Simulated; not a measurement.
# InAs (Cmcm): the structure under pressure, part 4 of 4

Aim: for InAs (Cmcm), follow the structure under pressure.

DFT PBEsol, scalar-relativistic, plane waves, PAW. Earlier steps stand in the parts before.

## (5) Cell and atoms relaxed at 4 GPa

It takes the final geometry of step 4.

The input, input.yaml:

```yaml
crystal:
  lattice:
    - [2.7424821071, -2.7424927646, 0.0]
    - [2.7424821071, 2.7424927646, 0.0]
    - [0.0, 0.0, 5.483325128]
  atoms:
    - { symbol: In, position: [0.2502233774, 0.7497766226, 0.25] }
    - { symbol: In, position: [0.7497766226, 0.2502233774, 0.75] }
    - { symbol: As, position: [0.750206696, 0.249793304, 0.25] }
    - { symbol: As, position: [0.249793304, 0.750206696, 0.75] }
scf:
  occupations: { method: gaussian, width: 0.1 }
output:
  forces: true
  stress: true
  eigenvalues: true
  write_density: true
  write_potential: true
  elf: true
  volumetric_format: npy
hamiltonian:
  xc: pbesol
basis:
  ecutwfc: 500
kpoints:
  mp_grid: { grid: [14, 14, 12] }
relax:
  f_tol: 0.005
  max_steps: 60
  cell: { stress_tol: 0.05, p_target: 4 }
```

Run with:

```
$ dft run input.yaml --threads 2 --pin off --max-ram 6144MiB --backend cpu --events-out ev --progress --plain --runs-dir out
```

The log of the run:

```text
Warning: RAYON_NUM_THREADS=2 ignored (pool sized by the plan → 2); use --threads N
Engine: dft, aarch64-unknown-linux-gnu
Pseudopotentials: kind: paw
Pseudopotential: In, paw, valence charge 13, recommended cutoff 420 eV (normal), In.paw
Pseudopotential: As, paw, valence charge 15, recommended cutoff 420 eV (normal), As.paw
Functional definition: PBEsol
  exchange = pbesol_x
  correlation = pbesol_c
Crystal: 4 atoms, lattice volume = 82.483 Å³
Basis set: ecut = 500 eV, 2083 PW (Γ), exchange–correlation on 60×60×80 points (8 copies of the dense FFT grid, shifted against one another)
Bands: 34, of which v1, the nominal top of the filled ones, is band 28 counted from 1 (27 counted from 0)
Symmetry: 8 space group operations
Space group: Cmcm (ITA 63), of the structure as read, at distance tolerance 4.4e-5 Å
k-points: 399 of 2352
Non-local potential: In, projectors of the file, l = 0: 2, l = 1: 2, l = 2: 2, l = 3: 2
Non-local potential: As, projectors of the file, l = 0: 2, l = 1: 2, l = 2: 3, l = 3: 1
PAW form: soft (Blöchl's): semilocal exchange-correlation on the pseudo side does not see the compensation charge
PAW frozen core: In, regenerated for the run's functional, and the local potential with it (the file was generated under x = pbe(κ = 0.804, μ = 0.2195149727645171), c = pbe(β = 0.06672455060314922))
PAW frozen core: As, regenerated for the run's functional, and the local potential with it (the file was generated under x = pbe(κ = 0.804, μ = 0.2195149727645171), c = pbe(β = 0.06672455060314922))
PAW one-centre angular grid: In, 590 points (default); XC on 64 Gauss nodes
PAW one-centre angular grid: As, 590 points (default); XC on 64 Gauss nodes
Initial density: superposition of atomic densities (neutral atoms: chi_scale 0, normalization atom), corrected by the library's trained network
Initial wavefunctions: pseudopotential atomic-orbital guess
Functional: x = pbesol(κ = 0.804, μ = 0.12345679012345678), c = pbesol(β = 0.046)
SCF iter   1: F=—  HF=-20676.946285 eV  |F-HF|=—  |Δ(HF+E_count)|=         —  Δρ=5.15e-3  dr2=2.67e-2  ethr=1.77e-3  ⟨swp⟩=6.4  Hψ=57411  notcnv=0  defer=5
preconditioner: auto → Kerker (q_TF=auto, 2.558 Å⁻¹)  [metal: Δε(μ)=0.032 eV  Ē_g=14.373 eV  σ=0.100 eV  W_gap=0.18  n_scr=20 (ndim 8)  ℏωp=24.5 eV  f_vac=0.000  D(μ)=2.01/eV (n_scr^D=14)]
SCF iter   2: F=—  HF=-20676.938024 eV  |F-HF|=—  |Δ(HF+E_count)|=   8.26e-3  Δρ=2.92e-3  dr2=8.91e-3  ethr=4.77e-5  ⟨swp⟩=2.0  Hψ=27863  notcnv=0  defer=7
SCF iter   3: F=—  HF=-20676.935538 eV  |F-HF|=—  |Δ(HF+E_count)|=   2.49e-3  Δρ=8.33e-4  dr2=9.53e-4  ethr=1.59e-5  ⟨swp⟩=3.0  Hψ=24846  notcnv=0  defer=11
SCF iter   4: F=—  HF=-20676.935288 eV  |F-HF|=—  |Δ(HF+E_count)|=   2.50e-4  Δρ=3.90e-4  dr2=1.07e-4  ethr=1.70e-6  ⟨swp⟩=2.0  Hψ=24237  notcnv=0  defer=11
SCF iter   5: F=—  HF=-20676.935297 eV  |F-HF|=—  |Δ(HF+E_count)|=   9.69e-6  Δρ=9.14e-5  dr2=9.31e-6  ethr=1.91e-7  ⟨swp⟩=2.7  Hψ=24111  notcnv=0  defer=11
SCF iter   6: F=—  HF=-20676.935301 eV  |F-HF|=—  |Δ(HF+E_count)|=   3.91e-6  Δρ=5.12e-5  dr2=1.31e-6  ethr=1.66e-8  ⟨swp⟩=2.0  Hψ=24229  notcnv=0  defer=11
SCF iter   7: F=—  HF=-20676.935301 eV  |F-HF|=—  |Δ(HF+E_count)|=   6.10e-7  Δρ=1.18e-5  dr2=1.31e-7  ethr=2.35e-9  ⟨swp⟩=2.0  Hψ=24199  notcnv=0  defer=11
SCF iter   8: F=-20676.935301 eV  HF=-20676.935301 eV  |F-HF|=4.06e-9  |Δ(HF+E_count)|=   3.36e-8  Δρ=2.36e-6  dr2=4.89e-9  ethr=1.79e-10  ⟨swp⟩=11.9  Hψ=91740  notcnv=0
SCF 1 converged in 8 iterations: F = -20676.935301 eV  dr2 = 4.89e-9
relax step   1: F+E_penalty+E_count = -20676.93530065 eV  Δ(F+E_penalty+E_count) = +0.000e0 eV  max|allowed force component| = 1.647e-4 eV/Å  Δτ_max = 0.0000 Å  P = +8.005 GPa  Ω = 82.483 Å³  (8 SCF iters, dr2 threshold 1.00e-7 eV, accepted)
Crystal: 4 atoms, lattice volume = 89.831 Å³
Basis set: ecut = 500 eV, 2277 PW (Γ), exchange–correlation on 60×60×80 points (8 copies of the dense FFT grid, shifted against one another)
Initial density: handed on by an earlier stage of this run
Initial wavefunctions: those handed on with the density
iter 1 solved again at ethr=1.72e-5 eV; its pass at ethr=3.10e-3 eV (dr2=9.61e-3 eV) is discarded
SCF iter   1: F=—  HF=-20677.113834 eV  |F-HF|=—  |Δ(HF+E_count)|=         —  Δρ=2.85e-3  dr2=9.75e-3  ethr=1.72e-5  ⟨swp⟩=2.3  Hψ=76702  notcnv=0
preconditioner: auto → Kerker (q_TF=auto, 2.522 Å⁻¹)  [metal: Δε(μ)=0.003 eV  Ē_g=14.017 eV  σ=0.100 eV  W_gap=0.02  n_scr=28 (ndim 8)  ℏωp=23.5 eV  f_vac=0.000  D(μ)=2.22/eV (n_scr^D=14)]
SCF iter   2: F=—  HF=-20677.112531 eV  |F-HF|=—  |Δ(HF+E_count)|=   1.30e-3  Δρ=1.81e-3  dr2=3.66e-3  ethr=1.72e-5  ⟨swp⟩=1.0  Hψ=13576  notcnv=0
SCF iter   3: F=—  HF=-20677.112191 eV  |F-HF|=—  |Δ(HF+E_count)|=   3.40e-4  Δρ=4.21e-4  dr2=2.10e-4  ethr=6.54e-6  ⟨swp⟩=2.1  Hψ=24424  notcnv=0
SCF iter   4: F=—  HF=-20677.112104 eV  |F-HF|=—  |Δ(HF+E_count)|=   8.77e-5  Δρ=2.18e-4  dr2=3.79e-5  ethr=3.75e-7  ⟨swp⟩=2.0  Hψ=24790  notcnv=0
SCF iter   5: F=—  HF=-20677.112123 eV  |F-HF|=—  |Δ(HF+E_count)|=   1.93e-5  Δρ=4.77e-5  dr2=2.97e-6  ethr=6.77e-8  ⟨swp⟩=2.0  Hψ=15344  notcnv=0
SCF iter   6: F=-20677.112123 eV  HF=-20677.112123 eV  |F-HF|=4.37e-8  |Δ(HF+E_count)|=   5.32e-7  Δρ=1.57e-5  dr2=2.67e-7  ethr=7.14e-10  ⟨swp⟩=10.7  Hψ=105905  notcnv=0
SCF 2 converged in 6 iterations: F = -20677.112123 eV  dr2 = 2.67e-7
  Residual-converged pass: ⟨swp⟩=1.0  Hψ=15172  notcnv=0  max |occ|·‖R‖ = 7.1e-9 eV (tolerance 1.0e-8 eV)  dr2=2.67e-7  dr2_onsite=7.69e-8  max |Δocc| = 8.2e-10
relax step   2: F+E_penalty+E_count = -20677.11212343 eV  Δ(F+E_penalty+E_count) = -1.768e-1 eV  max|allowed force component| = 3.376e-4 eV/Å  Δτ_max = 0.0005 Å  P = +0.333 GPa  Ω = 89.831 Å³  energy of the carried Pulay correction = -4.964e-4 eV  (6 SCF iters, dr2 threshold 4.00e-7 eV, rejected (line search))
Crystal: 4 atoms, lattice volume = 85.927 Å³
Basis set: ecut = 500 eV, 2173 PW (Γ), exchange–correlation on 60×60×80 points (8 copies of the dense FFT grid, shifted against one another)
iter 1 solved again at ethr=3.96e-6 eV; its pass at ethr=3.10e-3 eV (dr2=2.22e-3 eV) is discarded
SCF iter   1: F=—  HF=-20677.062365 eV  |F-HF|=—  |Δ(HF+E_count)|=         —  Δρ=1.43e-3  dr2=2.22e-3  ethr=3.96e-6  ⟨swp⟩=2.0  Hψ=70678  notcnv=0
preconditioner: auto → Kerker (q_TF=auto, 2.540 Å⁻¹)  [metal: Δε(μ)=0.008 eV  Ē_g=14.183 eV  σ=0.100 eV  W_gap=0.05  n_scr=28 (ndim 8)  ℏωp=24.0 eV  f_vac=0.000  D(μ)=2.15/eV (n_scr^D=14)]
SCF iter   2: F=—  HF=-20677.062057 eV  |F-HF|=—  |Δ(HF+E_count)|=   3.08e-4  Δρ=9.07e-4  dr2=8.43e-4  ethr=3.96e-6  ⟨swp⟩=1.0  Hψ=13566  notcnv=0
SCF iter   3: F=—  HF=-20677.061961 eV  |F-HF|=—  |Δ(HF+E_count)|=   9.60e-5  Δρ=2.03e-4  dr2=4.34e-5  ethr=1.51e-6  ⟨swp⟩=2.9  Hψ=25513  notcnv=0
SCF iter   4: F=—  HF=-20677.061947 eV  |F-HF|=—  |Δ(HF+E_count)|=   1.44e-5  Δρ=1.02e-4  dr2=7.82e-6  ethr=7.74e-8  ⟨swp⟩=2.0  Hψ=24790  notcnv=0
SCF iter   5: F=—  HF=-20677.061950 eV  |F-HF|=—  |Δ(HF+E_count)|=   3.93e-6  Δρ=2.13e-5  dr2=5.28e-7  ethr=1.40e-8  ⟨swp⟩=2.0  Hψ=15134  notcnv=0
SCF iter   6: F=—  HF=-20677.061950 eV  |F-HF|=—  |Δ(HF+E_count)|=   1.26e-7  Δρ=5.78e-6  dr2=4.10e-8  ethr=9.43e-10  ⟨swp⟩=2.0  Hψ=15837  notcnv=0
SCF iter   7: F=—  HF=-20677.061950 eV  |F-HF|=—  |Δ(HF+E_count)|=   5.55e-9  Δρ=8.86e-7  dr2=3.59e-10  ethr=7.32e-11  ⟨swp⟩=2.0  Hψ=19258  notcnv=0
SCF iter   8: F=-20677.061950 eV  HF=-20677.061950 eV  |F-HF|=0.00e0  |Δ(HF+E_count)|=  1.38e-10  Δρ=1.46e-7  dr2=1.40e-11  ethr=1.00e-12  ⟨swp⟩=6.0  Hψ=62847  notcnv=0
SCF 3 converged in 8 iterations: F = -20677.061950 eV  dr2 = 1.40e-11
relax step   3: F+E_penalty+E_count = -20677.06195035 eV  Δ(F+E_penalty+E_count) = -1.266e-1 eV  max|allowed force component| = 2.522e-4 eV/Å  Δτ_max = 0.0003 Å  P = +3.953 GPa  Ω = 85.927 Å³  energy of the carried Pulay correction = -2.380e-4 eV  (8 SCF iters, accepted)
[... 9 lines left out ...]
relax step   4: F+E_penalty+E_count = -20677.06093029 eV  Δ(F+E_penalty+E_count) = +1.020e-3 eV  max|allowed force component| = 2.626e-4 eV/Å  Δτ_max = 0.0003 Å  P = +3.997 GPa  Ω = 85.886 Å³  energy of the carried Pulay correction = -2.352e-4 eV  (4 SCF iters, dr2 threshold 8.56e-9 eV, accepted)
[... 12 lines left out ...]
relax step   5: F+E_penalty+E_count = -20677.06011730 eV  Δ(F+E_penalty+E_count) = +8.130e-4 eV  max|allowed force component| = 3.074e-4 eV/Å  Δτ_max = 0.0000 Å  P = +4.002 GPa  Ω = 85.885 Å³  energy of the carried Pulay correction = -2.352e-4 eV  (7 SCF iters, rejected (line search))
[... 8 lines left out ...]
relax step   6: F+E_penalty+E_count = -20677.06093029 eV  Δ(F+E_penalty+E_count) = -3.129e-10 eV  max|allowed force component| = 2.704e-4 eV/Å  Δτ_max = 0.0000 Å  P = +3.997 GPa  Ω = 85.886 Å³  energy of the carried Pulay correction = -2.352e-4 eV  (4 SCF iters, accepted)
Basis set: ecut = 500 eV, 2173 PW (Γ), exchange–correlation on 60×60×90 points (8 copies of the dense FFT grid, shifted against one another)
Initial wavefunctions: pseudopotential atomic-orbital guess (no wavefunctions were taken with the density)
iter 1 solved again at ethr=1.96e-7 eV; its pass at ethr=3.10e-3 eV (dr2=1.10e-4 eV) is discarded
SCF iter   1: F=—  HF=-20677.061180 eV  |F-HF|=—  |Δ(HF+E_count)|=         —  Δρ=3.63e-5  dr2=5.05e-8  ethr=1.96e-7  ⟨swp⟩=2.4  Hψ=84655  notcnv=0
eigensolver tolerance schedule: the retry pair's looser diagonalisation over-reported the residual by 2176.26 of it (diagonalisation noise at 0.16 of the residual, at the tolerance the schedule requests for it); recorded, not acted on — ethr = c·dr2/N_el stays at c = 1.0e-1
SCF iter   2: F=—  HF=-20677.061188 eV  |F-HF|=—  |Δ(HF+E_count)|=   7.99e-6  Δρ=1.87e-5  dr2=1.78e-8  ethr=9.03e-11  ⟨swp⟩=2.7  Hψ=25843  notcnv=0
SCF iter   3: F=—  HF=-20677.061189 eV  |F-HF|=—  |Δ(HF+E_count)|=   4.36e-7  Δρ=4.50e-6  dr2=1.78e-9  ethr=3.17e-11  ⟨swp⟩=2.1  Hψ=16557  notcnv=0
SCF iter   4: F=—  HF=-20677.061189 eV  |F-HF|=—  |Δ(HF+E_count)|=   2.21e-8  Δρ=5.89e-7  dr2=9.02e-11  ethr=3.18e-12  ⟨swp⟩=2.0  Hψ=24756  notcnv=0
SCF iter   5: F=-20677.061189 eV  HF=-20677.061189 eV  |F-HF|=5.09e-11  |Δ(HF+E_count)|=  2.84e-10  Δρ=2.31e-7  dr2=1.90e-11  ethr=1.00e-12  ⟨swp⟩=6.4  Hψ=59129  notcnv=0
SCF 7 converged in 5 iterations: F = -20677.061189 eV  dr2 = 1.90e-11
relax step   7: F+E_penalty+E_count = -20677.06118883 eV  Δ(F+E_penalty+E_count) = -2.585e-4 eV  max|allowed force component| = 2.702e-4 eV/Å  Δτ_max = 0.0000 Å  P = +3.999 GPa  Ω = 85.886 Å³  stress off target by 9.09e-3 GPa  SCF on the basis re-selected at this cell (its energy is not comparable with the rows above)  (5 SCF iters)
basis re-selected at this cell: Δ(F+E_penalty+E_count) = -2.585e-4 eV, ΔP = +0.002 GPa vs the last step (what re-selecting the basis moved, of the pressure what is left beyond the Pulay correction that the steps carried, after the strain that the cell walked since its last selection, with what the two solves' SCF thresholds leave and, on support functions, any second-order correction that the steps lacked; it is no measure of the basis error at this ecutwfc). The dense FFT grid was sized anew with the basis: this SCF ran on 30×30×45 points, the steps before it on 30×30×40, so part of this shift can come from that change (see relax.cell in the input reference). This SCF's stress stands 9.09e-3 GPa from its target on what of the cell is left free (relax.cell.stress_tol is 5.00e-2 GPa) and its largest allowed force component is 2.70e-4 eV/Å (relax.f_tol is 5.00e-3 eV/Å): within both
SCF converged after 5 iterations
Free energy (F): -20677.061189 eV
Harris-Foulkes:  -20677.061189 eV  (|F-HF|=5.09e-11)
Internal energy: -20677.050500 eV  (E = F + TS)
E sigma→0 (E₀):  -20677.055845 eV
Entropy (-TS):   -0.010688 eV (-2.672 meV/atom)
Fermi energy:    11.271538 eV
--- Per-component energies (eV) ---
  E_band       = -440.422128
  E_kinetic    = 696.578479
  E_local      = -5277.980028  (includes V_loc(G=0)·N_el)
  E_nonlocal   = -599.870276
  E_hartree    = 2622.442901
  E_xc         = -586.697781
  E_vxc        = -361.377052  (∫ρ·V_xc dr)
  E_paw        = -11753.608150  (= ΣΔE_a)
  E_vpaw       = -142.658704  (= ΣTr[D̂ρ^β])
  E_aug_tail   = -0.000000  (compensation charges beyond the density's cutoff)
  E_ewald      = -5780.320307
  E_core_change = 2.404662  (= ΣΔE_core)
  E_smearing   = -0.010688  (= −TS)
  E_closure    = 0.000000  (closes the sum)
  Σ components = -20677.061189   (vs F -20677.061189, Δ=0.00e0)
--- Forces (eV/Å), atoms counted from 1 ---
  atom   1  In     0.00000000     0.00027022     0.00000000
  atom   2  In    -0.00000000    -0.00027022    -0.00000000
  atom   3  As     0.00000000    -0.00000845     0.00000000
  atom   4  As    -0.00000000     0.00000845    -0.00000000
  max |Σ_I F_I| component: 5.59e-20 eV/Å
--- Stress (GPa, compression-positive) ---
        3.993752       0.000000       0.000000
        0.000000       3.993665       0.000000
        0.000000       0.000000       4.009094
  P = ⅓ Tr σ = 3.9988 GPa (39.988 kbar)
--- Band table (eV; the first three rows and the last of 399) ---
  k-point 0: bands = ["-23.9241", "-23.9235", "-23.9218", "-23.9208", "-23.9139", "-23.9139", "-23.9134", "-23.9126", "-23.9115", "-23.9115", "-3.5054", "-3.1318", "-3.1029", "-3.1019", "-3.0767", "-3.0767", "-3.0762", "-3.0553", "-2.9639", "-2.9639", "-1.5779", "1.6342", "5.9135", "8.4042", "8.7076", "8.7076", "11.0274", "11.0298", "11.0298", "11.3236", "14.9334", "18.5534", "18.5534", "18.5550"]
  k-point 1: bands = ["-23.9241", "-23.9235", "-23.9218", "-23.9208", "-23.9138", "-23.9138", "-23.9134", "-23.9126", "-23.9116", "-23.9116", "-3.4971", "-3.1308", "-3.1064", "-3.1011", "-3.0771", "-3.0750", "-3.0750", "-3.0560", "-2.9661", "-2.9661", "-1.5489", "1.5165", "6.0229", "8.5062", "8.7392", "8.7392", "10.4030", "10.9774", "10.9774", "12.0166", "14.9616", "18.2676", "18.4876", "18.4877"]
  k-point 2: bands = ["-23.9240", "-23.9234", "-23.9218", "-23.9209", "-23.9137", "-23.9137", "-23.9133", "-23.9127", "-23.9117", "-23.9117", "-3.4729", "-3.1280", "-3.1179", "-3.0988", "-3.0799", "-3.0701", "-3.0701", "-3.0584", "-2.9725", "-2.9725", "-1.4605", "1.2084", "6.2958", "8.8225", "8.8327", "8.8327", "9.7254", "10.8279", "10.8279", "12.8873", "15.0462", "17.4918", "17.7511", "18.4243"]
  k-point 398: bands = ["-23.9224", "-23.9224", "-23.9220", "-23.9220", "-23.9130", "-23.9130", "-23.9130", "-23.9130", "-23.9103", "-23.9103", "-3.3989", "-3.3989", "-3.1193", "-3.1193", "-3.0547", "-3.0547", "-3.0547", "-3.0547", "-2.9634", "-2.9634", "1.6313", "1.6313", "6.1930", "6.1930", "7.0452", "7.0452", "7.0452", "7.0452", "13.8553", "13.8553", "15.6127", "15.6127", "18.2196", "18.2196"]
--- Relaxed structure (6 steps of the walk, 4 accepted, 1 SCFs on fresh bases) ---
  F+E_penalty+E_count = -20677.06118883 eV   max|allowed force component| = 2.702e-4 eV/Å   (the final SCF, on the basis selected at the relaxed cell)
  cell:  # Å, volume = 85.8856 Å³
    - [2.7794219515875374, -2.7794238526061483, 4.125493808186249e-33]
    - [2.7794219515875374, 2.7794238526061483, 1.6987260876725385e-33]
    - [5.822479428996242e-33, -2.4260330954151005e-33, 5.558800827060148]
  atoms:
    - { symbol: In, position: [0.25012179653724226, 0.7498782034627578, 0.25] }
    - { symbol: In, position: [0.7498782034627578, 0.25012179653724226, 0.75] }
    - { symbol: As, position: [0.7501060803118607, 0.24989391968813934, 0.25] }
    - { symbol: As, position: [0.24989391968813934, 0.7501060803118607, 0.75] }
```

It took 5.5 min on 2 threads of Arm Neoverse V1, shared host; peak memory 1.2 GiB.

The steps of the relaxation:

| step | energy from step 1 (eV/cell) | largest force component (eV/Å) | pressure (GPa) | volume (Å³) |
| --- | --- | --- | --- | --- |
| 1 | 0.0000 | 0.0002 | 8.00 | 82.48 |
| 2 | -0.1768 | 0.0003 | 0.33 | 89.83 |
| 3 | -0.1266 | 0.0003 | 3.95 | 85.93 |
| 4 | -0.1256 | 0.0003 | 4.00 | 85.89 |
| 5 | -0.1248 | 0.0003 | 4.00 | 85.88 |
| 6 | -0.1256 | 0.0003 | 4.00 | 85.89 |
| 7 | -0.1259 | 0.0003 | 4.00 | 85.89 |

Step 1 is the start. Step 7 repeats the geometry before it on a plane-wave basis chosen anew for that cell, so its energy need not be comparable with the rows above. Steps 2, 5 were tried and not accepted.

Lengths and angles in the start's conventional setting:

«Before» is this run's own start.

|  | before | after | change |
| --- | --- | --- | --- |
| a (Å) | 5.485 | 5.559 | +1.3 % |
| b (Å) | 5.485 | 5.559 | +1.3 % |
| c (Å) | 5.483 | 5.559 | +1.4 % |
| volume (Å³/atom) | 20.62 | 21.47 | +4.1 % |
| shortest distance (Å) | 2.742 | 2.779 | +1.4 % |
| space group (0.01 Å) | Fm-3m | Fm-3m | same |

The maps below are laid out on this run's own conventional cell (a, b, c = 5.559, 5.559, 5.559 Å).

Density in a lattice plane of the grid's cell (edges 5.56 and 5.56 Å, at 0.250 of the third edge), which holds In and As.

Values in e/Å³, 12 rows by 12 columns:
```
 0.80  0.48  0.19  0.13  0.23  0.47  0.69  0.47  0.23  0.13  0.19  0.48
 5.77  2.69  0.48  0.24  0.47  2.59  8.54  2.59  0.47  0.24  0.48  2.69
13.02  5.78  0.80  0.30  0.69  8.62 33.84  8.62  0.69  0.30  0.80  5.78
 5.77  2.69  0.48  0.24  0.47  2.59  8.54  2.59  0.47  0.24  0.48  2.69
 0.80  0.48  0.19  0.13  0.23  0.47  0.69  0.47  0.23  0.13  0.19  0.48
 0.30  0.24  0.13  0.09  0.13  0.24  0.30  0.24  0.13  0.09  0.13  0.24
 0.69  0.47  0.23  0.13  0.19  0.48  0.80  0.48  0.19  0.13  0.23  0.47
 8.54  2.59  0.47  0.24  0.48  2.69  5.77  2.69  0.48  0.24  0.47  2.59
33.84  8.62  0.69  0.30  0.80  5.78 13.02  5.78  0.80  0.30  0.69  8.62
 8.54  2.59  0.47  0.24  0.48  2.69  5.77  2.69  0.48  0.24  0.47  2.59
 0.69  0.47  0.23  0.13  0.19  0.48  0.80  0.48  0.19  0.13  0.23  0.47
 0.30  0.24  0.13  0.09  0.13  0.24  0.30  0.24  0.13  0.09  0.13  0.24
```
Columns run along the first of these edges and rows up along the second, over one cell in 12 and 12 even steps from the bottom left corner. Atoms in the plane (fractional): In at (0.50, 0.25), In at (1.00, 0.75), As at (1.00, 0.25), As at (0.50, 0.75).

ELF in the same plane.

Ten even steps from ' ' (0.00) to '@' (0.67):
```
----------::::--**##@@@@@@@@@@##**--::::--------
------------==**%%@@@@@@@@@@@@@@%%**==----------
..::--------++%%@@@@%%##**##%%@@@@%%++--------::
    ..------**@@@@@@**------**@@@@@@**------..  
      ::----**@@@@%%++--++--++%%@@@@**----::    
    ..------**@@@@@@**------**@@@@@@**------..  
..::--------++%%@@@@%%##**##%%@@@@%%++--------::
------------==**%%@@@@@@@@@@@@@@%%**==----------
----------::::--**##@@@@@@@@@@##**--::::--------
******++--::..::--++**********++--::..::--++****
@@@@@@##**--::::------------------::::--**##@@@@
@@@@@@@@%%**==----------------------==**%%@@@@@@
**##%%@@@@%%++--------::..::--------++%%@@@@%%##
----**@@@@@@**------..      ..------**@@@@@@**--
++--++%%@@@@**----::          ::----**@@@@%%++--
----**@@@@@@**------..      ..------**@@@@@@**--
**##%%@@@@%%++--------::..::--------++%%@@@@%%##
@@@@@@@@%%**==----------------------==**%%@@@@@@
@@@@@@##**--::::------------------::::--**##@@@@
******++--::..::--++**********++--::..::--++****
```
Columns run along the first of these edges and rows up along the second, over one cell in 24 and 20 even steps from the bottom left corner. Atoms in the plane (fractional): In at (0.50, 0.25), In at (1.00, 0.75), As at (1.00, 0.25), As at (0.50, 0.75).

Both are smooth fields of the valence electrons: close to the nuclei they are not physical.

Maxima of ELF outside the ion cores: 0.68 in the shell around As, 1.0 Å from As.

## (6) Summary of results

What follows sums up all 4 parts.

| step | volume (Å³/atom) | pressure (GPa) | energy above the lowest (meV/atom) | gap on the mesh (eV) | time |
| --- | --- | --- | --- | --- | --- |
| 2 | 18.50 | 20.0 | 210.3 | 0.00 | 5.6 min |
| 3 | 19.38 | 14.0 | 117.7 | 0.00 | 5.8 min |
| 4 | 20.62 | 8.0 | 31.4 | 0.00 | 8.9 min |
| 5 | 21.47 | 4.0 | 0.0 | 0.00 | 5.5 min |

**Reading.** From 4 to 20 GPa the volume falls by 13.8 %; both ends are metals on the mesh. The space group found goes Fm-3m → Cmcm.
